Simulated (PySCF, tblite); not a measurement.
# CHBr3: deprotonation, part 2 of 2

tblite 0.8.0 and PySCF 2.14.0. Atoms count from 0. The steps go on from the part before.

### 13 Single point (CBr3−): wB97X-D3(BJ)/ma-def2-TZVP in toluene

Geometry: PBE0-D3(BJ)/ma-def2-SVP.

The job: settings as JSON, then the geometry in Å.

```
{"job": {"kind": "sp", "xc": "wB97X", "basis": "ma-def2-TZVP", "d3": "d3bj", "grid": 2, "solvent": "toluene"}, "charge": -1, "multiplicity": 1}
Br     0.910438     1.639356    -0.549436
C      0.018665     0.004568     0.318139
Br     0.962141    -1.598641    -0.554059
Br    -1.867247    -0.024777    -0.496870
```

Log:

```text
final grid: 50432 points
cycle   1  E = -7760.4025103565  dE = -2.513e-04  |g| = 1.895e-02  |ddm| = 9.752e-02
cycle   2  E = -7760.4024938909  dE =  1.647e-05  |g| = 2.128e-02  |ddm| = 3.732e-02
cycle   3  E = -7760.4026200490  dE = -1.262e-04  |g| = 2.387e-03  |ddm| = 1.691e-02
cycle   4  E = -7760.4026226660  dE = -2.617e-06  |g| = 1.012e-03  |ddm| = 4.960e-03
cycle   5  E = -7760.4026237805  dE = -1.115e-06  |g| = 3.693e-04  |ddm| = 4.131e-03
cycle   6  E = -7760.4026240784  dE = -2.979e-07  |g| = 1.977e-04  |ddm| = 1.893e-03
cycle   7  E = -7760.4026241746  dE = -9.629e-08  |g| = 3.468e-05  |ddm| = 1.584e-03
cycle   8  E = -7760.4026241763  dE = -1.693e-09  |g| = 9.576e-06  |ddm| = 2.097e-04
converged SCF energy = -7760.4026241763
```

Run time: 4.5 s. Hardware: 1 thread of AMD EPYC 9R45, shared host; peak memory 0.76 GiB.

### 14 Single point (CHBr3): wB97X-D3(BJ)/ma-def2-TZVP in N,N-dimethylformamide

Geometry: PBE0-D3(BJ)/ma-def2-SVP.

The job: settings as JSON, then the geometry in Å.

```
{"job": {"kind": "sp", "xc": "wB97X", "basis": "ma-def2-TZVP", "d3": "d3bj", "grid": 2, "solvent": "N,N-dimethylformamide"}, "charge": 0, "multiplicity": 1}
Br     0.881447     1.618707    -0.455174
C      0.004364     0.000687     0.111582
Br     0.958405    -1.570292    -0.462260
Br    -1.841467    -0.042133    -0.432907
H      0.015084    -0.001295     1.204901
```

Log:

```text
final grid: 55808 points
cycle   1  E = -7760.9438042594  dE = -4.440e-04  |g| = 1.038e-02  |ddm| = 9.602e-02
cycle   2  E = -7760.9438406471  dE = -3.639e-05  |g| = 7.055e-03  |ddm| = 2.968e-02
cycle   3  E = -7760.9438524988  dE = -1.185e-05  |g| = 2.699e-03  |ddm| = 7.808e-03
cycle   4  E = -7760.9438550667  dE = -2.568e-06  |g| = 6.135e-04  |ddm| = 5.734e-03
cycle   5  E = -7760.9438552629  dE = -1.961e-07  |g| = 6.720e-05  |ddm| = 2.302e-03
cycle   6  E = -7760.9438552655  dE = -2.627e-09  |g| = 2.713e-05  |ddm| = 1.939e-04
converged SCF energy = -7760.9438552655
```

It took 4.3 s on 1 thread of AMD EPYC 9R45, shared host; peak memory 0.78 GiB.

### 15 Single point (CBr₃−): wB97X-D3(BJ)/ma-def2-TZVP in N,N-dimethylformamide

Geometry: PBE0-D3(BJ)/ma-def2-SVP.

The job: settings as JSON, then the geometry in Å.

```
{"job": {"kind": "sp", "xc": "wB97X", "basis": "ma-def2-TZVP", "d3": "d3bj", "grid": 2, "solvent": "N,N-dimethylformamide"}, "charge": -1, "multiplicity": 1}
Br     0.910438     1.639356    -0.549436
C      0.018665     0.004568     0.318139
Br     0.962141    -1.598641    -0.554059
Br    -1.867247    -0.024777    -0.496870
```

Log:

```text
final grid: 50432 points
cycle   1  E = -7760.4341128213  dE = -9.656e-04  |g| = 3.351e-02  |ddm| = 1.716e-01
cycle   2  E = -7760.4341461607  dE = -3.334e-05  |g| = 3.394e-02  |ddm| = 7.076e-02
cycle   3  E = -7760.4344758217  dE = -3.297e-04  |g| = 5.002e-03  |ddm| = 2.810e-02
cycle   4  E = -7760.4344905718  dE = -1.475e-05  |g| = 2.302e-03  |ddm| = 1.158e-02
cycle   5  E = -7760.4344970997  dE = -6.528e-06  |g| = 8.799e-04  |ddm| = 9.411e-03
cycle   6  E = -7760.4344989496  dE = -1.850e-06  |g| = 4.411e-04  |ddm| = 4.926e-03
cycle   7  E = -7760.4344994440  dE = -4.943e-07  |g| = 7.070e-05  |ddm| = 3.662e-03
cycle   8  E = -7760.4344994523  dE = -8.335e-09  |g| = 1.808e-05  |ddm| = 4.425e-04
converged SCF energy = -7760.4344994523
```

Run time: 4.5 s. Hardware: 1 thread of AMD EPYC 9R45, shared host; peak memory 0.76 GiB.

### 16 Deprotonation: wB97X-D3(BJ)/ma-def2-TZVP

This step combines the energies above: geometries from PBE0-D3(BJ)/ma-def2-SVP, zero-point and thermal terms from PBE0-D3(BJ)/ma-def2-SVP.

The job: settings as JSON, then the geometry in Å.

```
{"job": {"kind": "ac", "geom": {"xc": "PBE0", "basis": "ma-def2-SVP", "d3": "d3bj", "grid": 1}, "hess": 1, "level": {"xc": "wB97X", "basis": "ma-def2-TZVP", "d3": "d3bj", "solvents": ["toluene", "N,N-dimethylformamide"]}}, "charge": 0, "multiplicity": 1}
Br     0.881447     1.618707    -0.455174
C      0.004364     0.000687     0.111582
Br     0.958405    -1.570292    -0.462260
Br    -1.841467    -0.042133    -0.432907
H      0.015084    -0.001295     1.204901
```

Output (the driver's rows laid out field by field):

```text
deprotonation site by site, wB97X-D3(BJ)/ma-def2-TZVP // PBE0-D3(BJ)/ma-def2-SVP

row 1
  formula                 CBr3
  charge                  -1
  multiplicity            1
  smiles                  Br[C-](Br)Br
  kept                    yes
  pieces                  1
  point_group             C3v
  atom                    1
  element                 C
  electronic              1526.9
  enthalpy                1497.53
  free_energy             1462.51
  solution                toluene 1350.15, N,N-dimethylformamide 1272.92
  share_gas               1.0
  share_solution          toluene 1.0, N,N-dimethylformamide 1.0
```

Wall time 3.2 min (1 thread of AMD EPYC 9R45, shared host); peak memory 0.76 GiB.

Energy needed to remove a proton (kJ/mol, gas phase, 298 K for the thermal columns):

```
site       product  electronic  enthalpy  free energy
  C1  Br[C-](Br)Br      1526.9    1497.5       1462.5
```

Free energies in a continuum (kJ/mol, same sign; the bare proton is left unsolvated, so these are no solution acidities or basicities): N,N-dimethylformamide: C1 1272.9; toluene: C1 1350.2.

### 17 Single point (CHBr3): M06-2X/ma-def2-TZVP

Geometry: PBE0-D3(BJ)/ma-def2-SVP.

The job: settings as JSON, then the geometry in Å.

```
{"job": {"kind": "sp", "xc": "M06-2X", "basis": "ma-def2-TZVP", "grid": 3}, "charge": 0, "multiplicity": 1}
Br     0.881447     1.618707    -0.455174
C      0.004364     0.000687     0.111582
Br     0.958405    -1.570292    -0.462260
Br    -1.841467    -0.042133    -0.432907
H      0.015084    -0.001295     1.204901
```

Log:

```text
coarse grid: 29648 points
cycle   1  E = -7761.1793229905  dE = -2.717e+00  |g| = 6.014e-01  |ddm| = 2.190e+00
cycle   2  E = -7761.0498177479  dE =  1.295e-01  |g| = 9.737e-01  |ddm| = 9.718e-01
cycle   3  E = -7761.2683731369  dE = -2.186e-01  |g| = 8.757e-02  |ddm| = 5.847e-01
cycle   4  E = -7761.2688672726  dE = -4.941e-04  |g| = 3.008e-02  |ddm| = 6.144e-02
cycle   5  E = -7761.2690437621  dE = -1.765e-04  |g| = 2.363e-03  |ddm| = 2.477e-02
cycle   6  E = -7761.2690479946  dE = -4.233e-06  |g| = 9.291e-04  |ddm| = 6.719e-03
final grid: 85200 points
cycle   7  E = -7761.2698186311  dE = -4.785e-06  |g| = 1.310e-03  |ddm| = 1.029e-02
cycle   8  E = -7761.2698184002  dE =  2.310e-07  |g| = 1.678e-03  |ddm| = 2.431e-03
cycle   9  E = -7761.2698191052  dE = -7.050e-07  |g| = 2.780e-04  |ddm| = 1.187e-03
cycle  10  E = -7761.2698191247  dE = -1.945e-08  |g| = 8.737e-05  |ddm| = 3.100e-04
cycle  11  E = -7761.2698191265  dE = -1.861e-09  |g| = 1.002e-05  |ddm| = 1.390e-04
converged SCF energy = -7761.2698191265
```

It took 7.6 s on 1 thread of AMD EPYC 9R45, shared host; peak memory 0.71 GiB.

### 18 Single point (CBr3−): M06-2X/ma-def2-TZVP

Geometry: PBE0-D3(BJ)/ma-def2-SVP.

The job: settings as JSON, then the geometry in Å.

```
{"job": {"kind": "sp", "xc": "M06-2X", "basis": "ma-def2-TZVP", "grid": 3}, "charge": -1, "multiplicity": 1}
Br     0.910438     1.639356    -0.549436
C      0.018665     0.004568     0.318139
Br     0.962141    -1.598641    -0.554059
Br    -1.867247    -0.024777    -0.496870
```

Log:

```text
coarse grid: 27176 points
cycle   1  E = -7760.6289196291  dE = -3.190e+00  |g| = 4.903e-01  |ddm| = 2.170e+00
cycle   2  E = -7760.5127836166  dE =  1.161e-01  |g| = 8.637e-01  |ddm| = 1.003e+00
cycle   3  E = -7760.6986734999  dE = -1.859e-01  |g| = 7.636e-02  |ddm| = 6.126e-01
cycle   4  E = -7760.6997853780  dE = -1.112e-03  |g| = 2.328e-02  |ddm| = 9.878e-02
cycle   5  E = -7760.7000371120  dE = -2.517e-04  |g| = 6.986e-03  |ddm| = 4.476e-02
cycle   6  E = -7760.7000798486  dE = -4.274e-05  |g| = 3.071e-03  |ddm| = 2.044e-02
cycle   7  E = -7760.7000924420  dE = -1.259e-05  |g| = 1.150e-03  |ddm| = 1.535e-02
cycle   8  E = -7760.7000934030  dE = -9.610e-07  |g| = 2.029e-04  |ddm| = 4.355e-03
final grid: 75392 points
cycle   9  E = -7760.7008435019  dE = -6.556e-06  |g| = 7.179e-04  |ddm| = 1.571e-02
cycle  10  E = -7760.7008439363  dE = -4.344e-07  |g| = 2.873e-04  |ddm| = 2.097e-03
cycle  11  E = -7760.7008440134  dE = -7.702e-08  |g| = 3.236e-04  |ddm| = 1.082e-03
cycle  12  E = -7760.7008440539  dE = -4.056e-08  |g| = 1.084e-04  |ddm| = 4.405e-04
cycle  13  E = -7760.7008440626  dE = -8.682e-09  |g| = 4.538e-05  |ddm| = 3.198e-04
converged SCF energy = -7760.7008440626
```

It took 7.1 s on 1 thread of AMD EPYC 9R45, shared host; peak memory 0.7 GiB.

### 19 Single point (CHBr3): M06-2X/ma-def2-TZVP in chloroform

Geometry: PBE0-D3(BJ)/ma-def2-SVP.

The job: settings as JSON, then the geometry in Å.

```
{"job": {"kind": "sp", "xc": "M06-2X", "basis": "ma-def2-TZVP", "grid": 3, "solvent": "chloroform"}, "charge": 0, "multiplicity": 1}
Br     0.881447     1.618707    -0.455174
C      0.004364     0.000687     0.111582
Br     0.958405    -1.570292    -0.462260
Br    -1.841467    -0.042133    -0.432907
H      0.015084    -0.001295     1.204901
```

Log:

```text
final grid: 85200 points
cycle   1  E = -7761.2728474153  dE = -2.169e-04  |g| = 9.114e-03  |ddm| = 8.215e-02
cycle   2  E = -7761.2728535348  dE = -6.120e-06  |g| = 9.064e-03  |ddm| = 1.868e-02
cycle   3  E = -7761.2728730049  dE = -1.947e-05  |g| = 2.363e-03  |ddm| = 7.164e-03
cycle   4  E = -7761.2728743664  dE = -1.361e-06  |g| = 3.843e-04  |ddm| = 1.998e-03
cycle   5  E = -7761.2728744271  dE = -6.069e-08  |g| = 9.174e-05  |ddm| = 1.064e-03
cycle   6  E = -7761.2728744290  dE = -1.857e-09  |g| = 1.637e-05  |ddm| = 1.032e-04
converged SCF energy = -7761.2728744290
```

Wall time 5.9 s (1 thread of AMD EPYC 9R45, shared host); peak memory 0.75 GiB.

### 20 Single point (CBr3−): M06-2X/ma-def2-TZVP in chloroform

Geometry: PBE0-D3(BJ)/ma-def2-SVP.

The job: settings as JSON, then the geometry in Å.

```
{"job": {"kind": "sp", "xc": "M06-2X", "basis": "ma-def2-TZVP", "grid": 3, "solvent": "chloroform"}, "charge": -1, "multiplicity": 1}
Br     0.910438     1.639356    -0.549436
C      0.018665     0.004568     0.318139
Br     0.962141    -1.598641    -0.554059
Br    -1.867247    -0.024777    -0.496870
```

Log:

```text
final grid: 75392 points
cycle   1  E = -7760.7617892768  dE = -4.090e-04  |g| = 3.409e-02  |ddm| = 1.670e-01
cycle   2  E = -7760.7613739956  dE =  4.153e-04  |g| = 5.131e-02  |ddm| = 6.900e-02
cycle   3  E = -7760.7621197526  dE = -7.458e-04  |g| = 4.312e-03  |ddm| = 4.218e-02
cycle   4  E = -7760.7621243373  dE = -4.585e-06  |g| = 1.110e-03  |ddm| = 4.044e-03
cycle   5  E = -7760.7621255745  dE = -1.237e-06  |g| = 4.007e-04  |ddm| = 4.050e-03
cycle   6  E = -7760.7621258320  dE = -2.575e-07  |g| = 1.475e-04  |ddm| = 2.169e-03
cycle   7  E = -7760.7621258645  dE = -3.258e-08  |g| = 2.390e-05  |ddm| = 9.003e-04
cycle   8  E = -7760.7621258650  dE = -4.893e-10  |g| = 6.629e-06  |ddm| = 1.110e-04
converged SCF energy = -7760.7621258650
```

Wall time 6.2 s (1 thread of AMD EPYC 9R45, shared host); peak memory 0.74 GiB.

### 21 Deprotonation: M06-2X/ma-def2-TZVP

This step combines the energies above: geometries from PBE0-D3(BJ)/ma-def2-SVP, zero-point and thermal terms from PBE0-D3(BJ)/ma-def2-SVP.

The job: settings as JSON, then the geometry in Å.

```
{"job": {"kind": "ac", "geom": {"xc": "PBE0", "basis": "ma-def2-SVP", "d3": "d3bj", "grid": 1}, "hess": 1, "level": {"xc": "M06-2X", "basis": "ma-def2-TZVP", "grid": 3, "solvents": ["chloroform"]}}, "charge": 0, "multiplicity": 1}
Br     0.881447     1.618707    -0.455174
C      0.004364     0.000687     0.111582
Br     0.958405    -1.570292    -0.462260
Br    -1.841467    -0.042133    -0.432907
H      0.015084    -0.001295     1.204901
```

Output (the driver's rows laid out field by field):

```text
deprotonation site by site, M06-2X/ma-def2-TZVP // PBE0-D3(BJ)/ma-def2-SVP

row 1
  formula                 CBr3
  charge                  -1
  multiplicity            1
  smiles                  Br[C-](Br)Br
  kept                    yes
  pieces                  1
  point_group             C3v
  atom                    1
  element                 C
  electronic              1493.84
  enthalpy                1464.47
  free_energy             1429.45
  solution                chloroform 1276.58
  share_gas               1.0
  share_solution          chloroform 1.0
```

Run time: 27 s. Hardware: 1 thread of AMD EPYC 9R45, shared host; peak memory 0.74 GiB.

Energy needed to remove a proton (kJ/mol, gas phase, 298 K for the thermal columns):

```
site       product  electronic  enthalpy  free energy
  C1  Br[C-](Br)Br      1493.8    1464.5       1429.5
```

Free energies in a continuum (kJ/mol, same sign; the bare proton is left unsolvated, so these are no solution acidities or basicities): chloroform: C1 1276.6.

### 22 What came out

The summary covers parts 1 to 2.

| quantity | value |
| --- | --- |
| strongest single infrared mode (GFN2-xTB) | 1122 cm⁻¹, 183 km/mol |
| zero-point energy (GFN2-xTB) | 10.4 kcal/mol |
| point group | C3v |
| rotational constants (main isotopes) | 1.24, 1.24, 0.63 GHz |
| ΔH of deprotonation, C1 (wB97X-D3(BJ)/ma-def2-TZVP) | 1497.5 kJ/mol |
| ΔH of deprotonation, C1 (M06-2X/ma-def2-TZVP) | 1464.5 kJ/mol |

**Reading.** No mode is imaginary among the 9: a minimum at this level. Unscaled tight-binding wavenumbers are off by several per cent, some by more. Its intensities can rank the bands wrongly. Relaxing lowered the energy by 0.014 eV in 3 steps; the close pair that moved most is C1–Br2, from 1.942 to 1.925 Å (PBE0/ma-def2-SVP). Steps that list no spin-orbit terms leave them out, which matters at and beside the heavy atoms. The ΔH of deprotonation at C1 is 1497.5 kJ/mol at wB97X-D3(BJ)/ma-def2-TZVP; zero-point and thermal terms move it by -29.4 kJ/mol from the electronic value.
